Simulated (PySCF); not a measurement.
**[PbI3(H2O)]−: how tightly the ligands are held**

What does it cost to pull a ligand from [PbI3(H2O)]−? The structure is generated, not taken from experiment.

Program: PySCF 2.14.0. Level of theory: PBE0, Pb def2-SVP with ECP60, I def2-SVP with ECP28, O def2-SVP, H def2-SVP; scalar-relativistic core potentials, no spin–orbit coupling. These are calculated values, not measurements.

1 further run of the same task is left out (for a known fault of the program).

## 1. The starting structure

7 atoms, charge -1, spin multiplicity 1.

Bond lengths: Pb1–I2 2.966 Å, Pb1–I3 3.017 Å, Pb1–I4 2.966 Å, O5–H6 0.967 Å, O5–H7 0.967 Å. Angles: I2–Pb1–I3 101.2°, I2–Pb1–I4 103.2°, I3–Pb1–I4 101.2°, H6–O5–H7 99.6°.

Geometry (Å):

```
Pb    0.40555    0.67916   -0.67916
I     1.77859    1.45488    1.83229
I    -2.21016   -0.38443    0.38443
I     1.77859   -1.83229   -1.45488
O    -2.24330    2.09850   -2.09850
H    -2.44255    2.20217   -1.15785
H    -2.44255    1.15785   -2.20217
```

Formal oxidation states: Pb +2. An earlier session relaxed this geometry at PBE0, Pb def2-SVP with ECP60, I def2-SVP with ECP28, O def2-SVP, H def2-SVP (singlet, point group Cs).

## 2. I taken off

The ligand (atom 2) keeps its formal charge and a closed shell where it can; ligand and rest are solved at the complex's geometry, in vacuum, with the settings of the relaxation.

```tsv
part	charge	state	energy (Eh)
complex	-1	singlet	-1162.581989
ligand	-1	singlet	-297.791539
rest	0	singlet	-864.703979
```

Run time: 2.4 s. Hardware: 2 threads of Arm Neoverse V1, shared host.

## 3. Rigid scan of I

Atom 2 moves along the line from atom 1; the distance is to the donor, the donors' midpoint or the ring centre. Each point starts from the density of the one before.

```tsv
distance (Å)	energy from the relaxed point (eV)
2.67	0.331
2.77	0.129
2.87	0.028
2.97	0.000
3.07	0.021
3.17	0.077
3.37	0.248
3.67	0.554
4.07	0.937
4.57	1.306
```

It took 27 s on 2 threads of Arm Neoverse V1, shared host.

## 4. H2O taken off

The ligand (atoms 5, 6, 7) keeps its formal charge and a closed shell where it can; ligand and rest are solved at the complex's geometry, in vacuum, with the settings of the relaxation.

```tsv
part	charge	state	energy (Eh)
complex	-1	singlet	-1162.581989
ligand	0	singlet	-76.276025
rest	-1	singlet	-1086.290860
```

It took 2.6 s on 2 threads of Arm Neoverse V1, shared host.

## 5. Rigid scan of H2O

Atoms 5, 6, 7 move together along the line from atom 1; the distance is to the donor, the donors' midpoint or the ring centre. Each point starts from the density of the one before.

```tsv
distance (Å)	energy from the relaxed point (eV)
3.02	0.046
3.12	0.018
3.22	0.004
3.32	0.000
3.42	0.003
3.52	0.012
3.72	0.040
4.02	0.094
4.42	0.169
4.92	0.243
```

Run time: 27 s. Hardware: 2 threads of Arm Neoverse V1, shared host.

## 6. What came out

| quantity | value |
| --- | --- |
| taking off I | 2.35 eV |
| stiffness of the I contact | 5.0 eV/Å² |
| taking off H2O | 0.41 eV |
| stiffness of the H2O contact | 0.7 eV/Å² |

What this shows: Taking off I as a fragment of charge -1 costs 2.35 eV. Near 2.97 Å the I contact has a stiffness of about 5.0 eV/Å², and the energy stands 1.31 eV higher at 4.57 Å. Taking off H2O as a fragment of charge +0 costs 0.41 eV. Near 3.32 Å the H2O contact has a stiffness of about 0.7 eV/Å², and the energy stands 0.24 eV higher at 4.92 Å. The free anion is solved without diffuse functions, no counterpoise correction is made, and the parts aren't relaxed; each of these makes the binding look larger. The bases are small and lack diffuse functions. Spin–orbit coupling is left out.
